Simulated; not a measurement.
# Cd4F: what a guessed cell relaxes into, part 3 of 4

Aim: relax a trial structure of Cd4F and see where it ends.

DFT PBE, scalar-relativistic, plane waves, PAW. Earlier steps stand in the parts before.

### Step 5. Spin check on a coarse mesh

File input.yaml:

```yaml
crystal:
  lattice:
    - [4.2011601971, 0.0, 0.0]
    - [0.0, 4.2011601971, 0.0]
    - [0.0, 0.0, 6.7531271798]
  atoms:
    - { symbol: Cd, position: [0.5, 0.0, 0.2771667998] }
    - { symbol: Cd, position: [0.0, 0.5, 0.7228332002] }
    - { symbol: Cd, position: [0.5, 0.0, 0.7228332002] }
    - { symbol: Cd, position: [0.0, 0.5, 0.2771667998] }
    - { symbol: F, position: [0.0, 0.0, 0.0], spin: 1.0 }
basis:
  ecutwfc: 420
kpoints:
  mp_grid: { grid: [4, 4, 4] }
hamiltonian:
  xc: pbe
scf:
  occupations: { method: gaussian, width: 0.1 }
  lower_state_search: "off"
output:
  forces: true
  stress: true
  eigenvalues: true
  populations: true
magnetization:
  spin_polarized: true
```

Launch:

```bash
dft run input.yaml --threads 1 --pin off --max-ram 2048MiB --backend cpu --events-out ev --progress --plain --runs-dir out
```

The program printed:

```text
[... 50 lines left out ...]
SCF 1 converged in 17 iterations: F = -33825.477226 eV  dr2 = 3.62e-9
SCF converged after 17 iterations
an eigenvalue changed by more than its tolerance at an iteration that met the thresholds in force, so the SCF went on 1 time: the last check found none over its tolerance
Magnetization: 0.0000 μB (43.5000 up, 43.5000 down)
Absolute magnetization: 0.0000 μB (∫|ρ↑−ρ↓|, with the PAW one-centre terms)
Spin contamination: 0.0000 ħ² per cell (⟨S²⟩ above its minimum at these occupations)
Per-site moments (μB) at R_I (Å): [(4.246745226414893e-8, 1.160574251313539), (4.2467452432588465e-8, 1.160574251313539), (4.246745221892761e-8, 1.160574251313539), (4.2467452413824905e-8, 1.160574251313539), (-1.5383924073858227e-7, 1.160574251313539)]
Free energy (F): -33825.477226 eV
Harris-Foulkes:  -33825.477226 eV  (|F-HF|=3.13e-9)
Internal energy: -33825.470505 eV  (E = F + TS)
E sigma→0 (E₀):  -33825.473866 eV
Entropy (-TS):   -0.006720 eV (-1.344 meV/atom)
Fermi energy:    10.079400 eV
--- Per-component energies (eV) ---
  E_band       = -1916.332067
  E_kinetic    = 2224.535275
  E_local      = -14259.994694  (includes V_loc(G=0)·N_el)
  E_nonlocal   = 202.251876
  E_hartree    = 6563.909415
  E_xc         = -785.658112
  E_vxc        = -987.110024  (∫ρ·V_xc dr)
  E_paw        = -16530.793320  (= ΣΔE_a)
  E_vpaw       = -2223.834363  (= ΣTr[D̂ρ^β])
  E_aug_tail   = 0.002079  (compensation charges beyond the density's cutoff)
  E_ewald      = -11239.723024
  E_smearing   = -0.006720  (= −TS)
  E_closure    = -0.000000  (closes the sum)
  Σ components = -33825.477226   (vs F -33825.477226, Δ=0.00e0)
--- Forces (eV/Å), atoms counted from 1 ---
  atom   1  Cd     0.00000000     0.00000000    -0.01264661
  atom   2  Cd     0.00000000     0.00000000     0.01264661
  atom   3  Cd     0.00000000     0.00000000     0.01264661
  atom   4  Cd     0.00000000     0.00000000    -0.01264661
  atom   5  F     -0.00000000    -0.00000000     0.00000000
  max |Σ_I F_I| component: 3.16e-30 eV/Å
--- Stress (GPa, compression-positive) ---
       -0.366461       0.000000       0.000000
        0.000000      -0.366461       0.000000
        0.000000       0.000000       0.312445
  P = ⅓ Tr σ = -0.1402 GPa (-1.402 kbar)
--- Band table (eV; the first three rows and the last of 36) ---
  k-point 0 ↑: bands = ["-92.6891", "-92.6882", "-92.6849", "-92.6840", "-53.7648", "-53.7648", "-53.7635", "-53.7635", "-53.7426", "-53.7368", "-53.7295", "-53.7295", "-53.7284", "-53.7284", "-53.7265", "-53.7210", "-12.6558", "0.5571", "0.6172", "0.7600", "0.8147", "0.8299", "1.0423", "1.0423", "1.0647", "1.3372", "1.4428", "1.4428", "1.6058", "1.6058", "1.8305", "1.8305", "1.9181", "1.9353", "2.0806", "2.2842", "2.2957", "3.2958", "4.6569", "5.7877", "5.7877", "7.8398", "9.0622", "12.2172", "12.2172", "12.2856", "13.8809", "13.8809", "15.0871", "15.9151", "16.3769", "17.2556", "19.2432"]
  k-point 1 ↑: bands = ["-92.6891", "-92.6882", "-92.6848", "-92.6840", "-53.7647", "-53.7647", "-53.7635", "-53.7635", "-53.7423", "-53.7365", "-53.7295", "-53.7295", "-53.7284", "-53.7284", "-53.7268", "-53.7213", "-12.6557", "0.5608", "0.6135", "0.7714", "0.7836", "0.8715", "1.0581", "1.0831", "1.0831", "1.3917", "1.3929", "1.3929", "1.6245", "1.6245", "1.8108", "1.8108", "1.9188", "1.9345", "2.0192", "2.2846", "2.2953", "3.2416", "4.8896", "5.8088", "5.8088", "6.8378", "10.4788", "12.2038", "12.2038", "12.4042", "13.8258", "13.8258", "14.0868", "15.3324", "16.4771", "17.4472", "18.9877"]
  k-point 2 ↑: bands = ["-92.6891", "-92.6883", "-92.6848", "-92.6840", "-53.7647", "-53.7647", "-53.7635", "-53.7635", "-53.7420", "-53.7362", "-53.7295", "-53.7295", "-53.7284", "-53.7284", "-53.7271", "-53.7216", "-12.6557", "0.5650", "0.6093", "0.7519", "0.8083", "0.8878", "1.0529", "1.1435", "1.1435", "1.3241", "1.3241", "1.4595", "1.6468", "1.6468", "1.7868", "1.7868", "1.9196", "1.9334", "1.9447", "2.2850", "2.2949", "3.1911", "5.2942", "5.8300", "5.8300", "6.0599", "12.1894", "12.1894", "12.3171", "12.5967", "13.2270", "13.4982", "13.7746", "13.7746", "16.5808", "18.5549", "19.0516"]
  k-point 17 ↓: bands = ["-92.6870", "-92.6870", "-92.6861", "-92.6861", "-53.7719", "-53.7706", "-53.7623", "-53.7611", "-53.7391", "-53.7391", "-53.7322", "-53.7312", "-53.7243", "-53.7243", "-53.7228", "-53.7217", "-12.6398", "0.8196", "0.8196", "0.9142", "0.9142", "0.9524", "0.9995", "1.2650", "1.3879", "1.5200", "1.5200", "1.5330", "1.5330", "1.5529", "1.5529", "1.6900", "1.7129", "1.8377", "1.8597", "1.9170", "1.9170", "5.2467", "5.2467", "5.2828", "8.1125", "8.1125", "8.8640", "9.6319", "10.0898", "10.4416", "10.4416", "10.8617", "14.9460", "14.9460", "17.3889", "17.3889", "17.5323"]
--- Löwdin populations: 5 sites ---
  site symbol       q [e]    m [muB]
     0     Cd     19.5273    -0.0000
     1     Cd     19.5273    -0.0000
     2     Cd     19.5273    -0.0000
     3     Cd     19.5273    -0.0000
     4      F      7.7528    -0.0000
  spilling = 0.013082 (of n_electrons = 87.000000)
```

Wall time 15 s (1 thread of Intel Xeon Platinum 8488C (Sapphire Rapids), shared host); peak memory 0.58 GiB.

Site by site:

```
atom  Löwdin electrons
 Cd1             19.53
 Cd2             19.53
 Cd3             19.53
 Cd4             19.53
  F5              7.75
```

The Löwdin counts miss 1.14 of the 87 electrons, which the atomic orbitals do not span, so they are no charges.

The same cell is solved with trial moments on F. The largest site moment that stays is 0.00 μB and the cell's total 0.00 μB. The workflow keeps spin only above 0.25 μB on a site, so the next run goes without spin.

(Part 3 of 4 ends here.)
